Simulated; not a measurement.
# SrCdCl4: the cost of one run

Computed with an electronic-structure code (DFT PBE+D3(BJ), scalar-relativistic, plane waves, PAW, unless a step's input says otherwise).

## Step 1: The starting structure

It takes space group Cm (No. 8, monoclinic). The conventional cell has a = 7.147 Å, b = 4.123 Å, c = 11.684 Å, α = 90.00°, β = 101.82°, γ = 90.00°. Sr (site symmetry m) is surrounded by 6 Cl at 2.84 Å. Cd (site symmetry m) is surrounded by 6 Cl at 2.71 Å. Around Cl (site symmetry m) lie 3 Cd at 2.71 Å. Cl (site symmetry m) is surrounded by 3 Sr at 2.84 Å.

The space group Cm holds at a tolerance of 0.01 Å; at 0.001 Å the coordinates give P1. Cell or atoms stand a little off a more symmetric structure (R-3m at a tolerance of 0.3 Å), so results at this geometry aren't those of that ideal crystal.

As a file:

```xyz
6
Lattice="4.1231 0.0012 0.0174 2.0601 3.5741 0.0095 2.0103 1.1779 11.4452" Properties=species:S:1:pos:R:3 pbc="T T T"
Sr    4.6115    3.2692    5.7394
Cd    0.5153    0.8945    0.0014
Cl    6.6533    4.4567   10.1644
Cl    2.5708    2.0855    1.3106
Cl    4.6191    0.8881    4.1843
Cl    2.5438    2.0763    7.2850
```

It is the end of an earlier relaxation with the same method, from a generated guess; it needn't be the stable form of this composition. At a tolerance of 0.02 Å it has space group R-3m (No. 166); it has 28.08 Å³/atom, an uncorrected energy of -1.86 eV/atom over the elements.

## Step 2: Bands, states and charges

input.yaml

```yaml
crystal:
  lattice:
    - [4.1231345408, 0.0012493422, 0.0173588447]
    - [2.0601441473, 3.5741291941, 0.0095386478]
    - [2.0102611991, 1.1778925723, 11.4452295196]
  atoms:
    - { symbol: Sr, position: [0.5000368801, 0.7497127108, 0.5000876978] }
    - { symbol: Cd, position: [-3.83135e-05, 0.2502939747, -8.91289e-05] }
    - { symbol: Cl, position: [0.7045980154, 0.9546089282, 0.8862220193] }
    - { symbol: Cl, position: [0.2953317167, 0.5459515895, 0.1136093527] }
    - { symbol: Cl, position: [0.8787093733, 0.1281664175, 0.3641552629] }
    - { symbol: Cl, position: [0.1213623279, 0.3712663792, 0.6360147963] }
basis:
  ecutwfc: 420
kpoints:
  mp_grid: { grid: [6, 6, 2] }
  band_path:
    path:
      - [[0.0, 0.0, 0.0], [0.0, 0.0, -0.5]]
      - [[0.0, -0.5, 0.0], [0.0, 0.0, 0.0], [-0.5, 0.0, 0.0]]
      - [[-0.5, -0.5, -0.5], [0.0, 0.0, 0.0], [-0.5, -0.5, 0.0]]
      - [[-0.5, 0.0, -0.5], [0.0, 0.0, 0.0], [0.0, -0.5, -0.5]]
    npoints: 14
hamiltonian:
  xc: pbe
  dispersion: d3bj
scf:
  occupations: { method: gaussian, width: 0.02 }
  n_extra_bands: 15
output:
  forces: true
  stress: true
  eigenvalues: true
  populations: true
  dos: { projected: true, de: 0.02, nscf_kmesh: { grid: [9, 9, 3] } }
  bader: true
  write_density: true
  write_potential: true
  elf: true
  volumetric_format: npy
```

Started as:

```
$ dft run input.yaml --threads 1 --pin off --max-ram 2560MiB --backend cpu --events-out ev --progress --plain --runs-dir out
```

Q: Estimate wall time and peak memory on 1 thread of Intel Xeon at 2.50GHz (Skylake/Cascade Lake), shared host.

About 5.1 min, with a peak of 0.79 GiB.
